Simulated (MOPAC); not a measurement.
# SnN3H7 (SMILES [NH2][SnH]([NH2])[NH2]) at PM7 (COSMO chloroform)

What is the energy change on altering one bond length of SnN3H7 at PM7 (COSMO chloroform)? The job is set up through an ASE script.

Program for the calculation: MOPAC 23.2.5.

8 further runs of the same task are left out: 4 that didn't finish, 4 set aside as unsound or not needed.

### 1 The system as given

SnN3H7 has 11 atoms, charge 0, and is taken as a singlet. SMILES: `[NH2][SnH]([NH2])[NH2]`. The shape comes from GFN2-xTB, which is rough for such elements, and wasn't checked as a minimum. This is one conformer, not always the lowest.

Bond lengths: N1–Sn2 2.026 Å, Sn2–N3 2.004 Å, Sn2–N4 2.017 Å, N1–H5 1.011 Å, N1–H6 1.012 Å, Sn2–H7 1.704 Å, N3–H8 1.012 Å, N3–H9 1.013 Å, N4–H10 1.012 Å, N4–H11 1.012 Å. Some angles: N1–Sn2–N3 110.5°, N1–Sn2–N4 104.9°, N3–Sn2–N4 102.8°, N1–Sn2–H7 113.8°, N3–Sn2–H7 105.9°, N4–Sn2–H7 118.4°, Sn2–N1–H5 112.4°, Sn2–N1–H6 115.5°, Sn2–N3–H8 113.6°, Sn2–N3–H9 111.4°.

### 2 Energy and forces at PM7 (COSMO chloroform)

The input, mopac_ase.py:

```python
from ase.calculators.mopac import MOPAC
from ase import Atoms

atoms = Atoms(
    ['N', 'Sn', 'N', 'N', 'H', 'H', 'H', 'H', 'H', 'H', 'H'],
    positions=[
        [-0.814500, 1.659040, 0.318700],
        [0.482430, 0.131110, 0.021460],
        [0.279590, -1.251170, 1.457530],
        [-0.207090, -0.821110, -1.616870],
        [-1.376640, 1.851840, -0.499630],
        [-0.396570, 2.536420, 0.599290],
        [2.119150, 0.603110, 0.056620],
        [0.410650, -0.887260, 2.392260],
        [-0.645450, -1.663380, 1.444570],
        [0.021700, -0.384190, -2.500140],
        [0.126750, -1.774430, -1.673790],
    ],
)
mopac = MOPAC(label="job", method="PM7", task="1SCF GRADIENTS EPS=4.71 DISP AUX(PRECISION=6) THREADS=1")
atoms.calc = mopac
energy = atoms.get_potential_energy()
print(f"heat of formation: {energy:.6f} eV")
print("forces (eV/A):")
for sym, f in zip(atoms.get_chemical_symbols(), atoms.get_forces()):
    print(f"{sym:2s} {f[0]:10.5f} {f[1]:10.5f} {f[2]:10.5f}")
print("dipole (e A):", atoms.get_dipole_moment().round(4))
homo, lumo = mopac.get_homo_lumo_levels()
print(f"HOMO {homo:.3f} eV, LUMO {lumo:.3f} eV, gap {lumo - homo:.3f} eV")
```

Run with:

```bash
export ASE_MOPAC_COMMAND="mopac PREFIX.mop > /dev/null 2>&1"
python mopac_ase.py
```

What it wrote:

```text
heat of formation: 0.635576 eV
forces (eV/A):
N    -0.03513    0.65155   -0.13705
Sn    0.59332    0.46824   -0.02919
N    -0.51513   -0.37102    0.87572
N     0.27544   -0.29328   -0.83164
H    -0.16682    0.11818    0.19841
H    -0.21641   -0.03127   -0.00710
H     0.26588    0.18053   -0.14830
H     0.04357   -0.25353    0.07582
H     0.10330   -0.26111    0.22305
H    -0.14648   -0.15716   -0.02463
H    -0.20153   -0.05113   -0.19511
dipole (e A): [ 0.6315  0.5321 -0.3006]
HOMO -9.253 eV, LUMO 2.074 eV, gap 11.327 eV
```

The calculator wrote job.mop:

```
PM7 1SCF GRADIENTS EPS=4.71 DISP AUX(PRECISION=6) THREADS=1 RELSCF=0.0001 
Title: ASE calculation

 N  -0.8145 1 1.65904 1 0.3187 1
 Sn 0.48243 1 0.13111 1 0.02146 1
 N  0.27959 1 -1.25117 1 1.45753 1
 N  -0.20709 1 -0.82111 1 -1.61687 1
 H  -1.37664 1 1.85184 1 -0.49963 1
 H  -0.39657 1 2.53642 1 0.59929 1
 H  2.11915 1 0.60311 1 0.05662 1
 H  0.41065 1 -0.88726 1 2.39226 1
 H  -0.64545 1 -1.66338 1 1.44457 1
 H  0.0217 1 -0.38419 1 -2.50014 1
 H  0.12675 1 -1.77443 1 -1.67379 1
```

It took 0.46 s on 1 thread of Intel Xeon Platinum 8259CL at 2.50GHz (Skylake/Cascade Lake), shared host.

### 3 The distorted shape, same level

The input, job.py:

```python
from ase.calculators.mopac import MOPAC
from ase import Atoms

molecule = Atoms(
    ['N', 'Sn', 'N', 'N', 'H', 'H', 'H', 'H', 'H', 'H', 'H'],
    positions=[
        [-1.633174, 1.422949, 0.301113],
        [-0.336244, -0.104981, 0.003873],
        [-0.539084, -1.487261, 1.439943],
        [-1.025764, -1.057201, -1.634457],
        [-2.195314, 1.615749, -0.517217],
        [-1.215244, 2.300329, 0.581703],
        [2.119150, 0.603110, 0.056620],
        [-0.408024, -1.123351, 2.374673],
        [-1.464124, -1.899471, 1.426983],
        [-0.796974, -0.620281, -2.517727],
        [-0.691924, -2.010521, -1.691377],
    ],
)
pm = MOPAC(label="job", method="PM7", task="1SCF GRADIENTS EPS=4.71 DISP THREADS=1 AUX(PRECISION=6)", charge=0)
molecule.calc = pm
epot = molecule.get_potential_energy()
print(f"heat of formation: {epot:.6f} eV")
print("forces (eV/A):")
for sym, f in zip(molecule.get_chemical_symbols(), molecule.get_forces()):
    print(f"{sym:2s} {f[0]:10.5f} {f[1]:10.5f} {f[2]:10.5f}")
print("dipole (e A):", molecule.get_dipole_moment().round(4))
```

Run with:

```bash
export ASE_MOPAC_COMMAND="mopac PREFIX.mop > /dev/null 2>&1"
python job.py
```

What it wrote:

```text
heat of formation: 3.609301 eV
forces (eV/A):
N    -0.08351    0.52621   -0.15882
Sn    5.09067    1.83535   -0.11054
N    -0.53163   -0.29317    0.81941
N     0.24191   -0.28121   -0.68614
H    -0.15239    0.14754    0.19039
H    -0.21632   -0.04434    0.00382
H    -4.10800   -1.14953   -0.14465
H     0.03286   -0.25633    0.07313
H     0.10155   -0.28887    0.22953
H    -0.16530   -0.15200   -0.01237
H    -0.20983   -0.04365   -0.20376
dipole (e A): [ 0.8151  0.5738 -0.2752]
```

The calculator wrote job.mop:

```
PM7 1SCF GRADIENTS EPS=4.71 DISP THREADS=1 AUX(PRECISION=6) RELSCF=0.0001 
Title: ASE calculation

 N  -1.633174 1 1.422949 1 0.301113 1
 Sn -0.336244 1 -0.104981 1 0.003873 1
 N  -0.539084 1 -1.487261 1 1.439943 1
 N  -1.025764 1 -1.057201 1 -1.634457 1
 H  -2.195314 1 1.615749 1 -0.517217 1
 H  -1.215244 1 2.300329 1 0.581703 1
 H  2.11915 1 0.60311 1 0.05662 1
 H  -0.408024 1 -1.123351 1 2.374673 1
 H  -1.464124 1 -1.899471 1 1.426983 1
 H  -0.796974 1 -0.620281 1 -2.517727 1
 H  -0.691924 1 -2.010521 1 -1.691377 1
```

Run time: 0.81 s. Hardware: 1 thread of Intel Xeon Platinum 8259CL at 2.50GHz (Skylake/Cascade Lake), shared host.

### 4 What came out

Level: PM7 (COSMO chloroform).

```
                                                          quantity          value
                                         first shape: total energy   -27.28672 Eh
                                        first shape: dipole moment         4.22 D
                                          first shape: HOMO energy       -9.25 eV
                                          first shape: LUMO energy        2.07 eV
                                        first shape: HOMO–LUMO gap       11.33 eV
                                    first shape: dispersion energy   -3.12 kJ/mol
            first shape: heat of formation at this unrelaxed shape  14.7 kcal/mol
                             first shape: largest force on an atom     1.082 eV/Å
                                     distorted shape: total energy   -27.17731 Eh
                                    distorted shape: dipole moment         4.97 D
                                      distorted shape: HOMO energy       -8.25 eV
                                      distorted shape: LUMO energy        0.31 eV
                                    distorted shape: HOMO–LUMO gap        8.56 eV
                                distorted shape: dispersion energy   -3.46 kJ/mol
        distorted shape: heat of formation at this unrelaxed shape  83.2 kcal/mol
                         distorted shape: largest force on an atom     5.413 eV/Å
energy change with the Sn2–H7 bond stretched from 1.704 to 2.556 Å       2.974 eV
```

What this shows: One bond (distorted shape) is far stretched, which a spin-restricted single reference describes badly. With the Sn2–H7 bond stretched from 1.704 to 2.556 Å the energy rises by 2.97 eV (287 kJ/mol). The first shape isn't relaxed at this level, so the change isn't measured from a minimum. A restricted reference can't describe the breaking bond well at this length. The largest force (first shape) is 1.08 eV/Å: the shape isn't a stationary point for this species at this level.
